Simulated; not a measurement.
# CS2: the cost of one run

Method: DFT r2SCAN, scalar-relativistic, plane waves, PAW.

1 further run of the same task is left out (set aside as unsound or not needed).

**1. Starting point**

The structure is orthorhombic, space group Fddd (No. 70). The conventional cell has a = 4.714 Å, b = 9.434 Å, c = 14.731 Å, α = 90.00°, β = 90.00°, γ = 90.00°. Around Si (site symmetry 2) lie 4 O at 1.60 to 1.62 Å. O (site symmetry -1) has 2 Si at 1.60 Å as nearest neighbours. O (site symmetry 2) has 2 Si at 1.62 Å as nearest neighbours.

As a file:

```
Si O
1.0
     0.00000    4.71679    7.36560
     2.35720    0.00000    7.36560
     2.35720    4.71679    0.00000
Si O
4 8
Direct
  0.56315 0.56315 0.93685
  0.31315 0.31315 0.68685
  0.68685 0.68685 0.31315
  0.93685 0.93685 0.56315
  0.62500 0.12500 0.62500
  0.62500 0.62500 0.12500
  0.62500 0.62500 0.62500
  0.12500 0.62500 0.62500
  0.18622 0.81378 0.18622
  0.81378 0.18622 0.81378
  0.43622 0.06378 0.43622
  0.06378 0.43622 0.06378
```

It goes back to an entry of the Materials Project, which need not be the stable form.

It is the result of an earlier relaxation at this level (volume 13.65 Å³/atom; gap on the mesh: 6.40 eV).

**2. The substitution O → S, Si → C**

The start of CS2: fractional positions of relaxed SiO2, cell scaled by 1.107, a guess from tabulated radii.

**3. Probe: one point at the start (CS2)**

input.yaml

```yaml
crystal:
  lattice:
    - [0.0, 5.220484179, 8.1521556057]
    - [2.6089133684, 0.0, 8.1521556057]
    - [2.6089133684, 5.220484179, 0.0]
  atoms:
    - { symbol: C, position: [0.5631505052, 0.5631505052, 0.9368494948] }
    - { symbol: C, position: [0.3131505052, 0.3131505052, 0.6868494948] }
    - { symbol: C, position: [0.6868494948, 0.6868494948, 0.3131505052] }
    - { symbol: C, position: [0.9368494948, 0.9368494948, 0.5631505052] }
    - { symbol: S, position: [0.625, 0.125, 0.625] }
    - { symbol: S, position: [0.625, 0.625, 0.125] }
    - { symbol: S, position: [0.625, 0.625, 0.625] }
    - { symbol: S, position: [0.125, 0.625, 0.625] }
    - { symbol: S, position: [0.1862214369, 0.8137785631, 0.1862214369] }
    - { symbol: S, position: [0.8137785631, 0.1862214369, 0.8137785631] }
    - { symbol: S, position: [0.4362214369, 0.0637785631, 0.4362214369] }
    - { symbol: S, position: [0.0637785631, 0.4362214369, 0.0637785631] }
basis:
  ecutwfc: 500
kpoints:
  mp_grid: { grid: [4, 4, 4] }
hamiltonian:
  xc: r2scan
scf:
  occupations: { method: gaussian, width: 0.1 }
output:
  forces: true
  stress: true
  eigenvalues: true
```

Started as:

```
> dft run input.yaml --threads 2 --pin off --max-ram 5120MiB --backend cpu --events-out ev --progress --plain --runs-dir out
```

Q: Estimate wall time and peak memory on 2 threads of AMD EPYC 7R43 (Zen 3), shared host.

About 21 s, with a peak of 1.5 GiB.
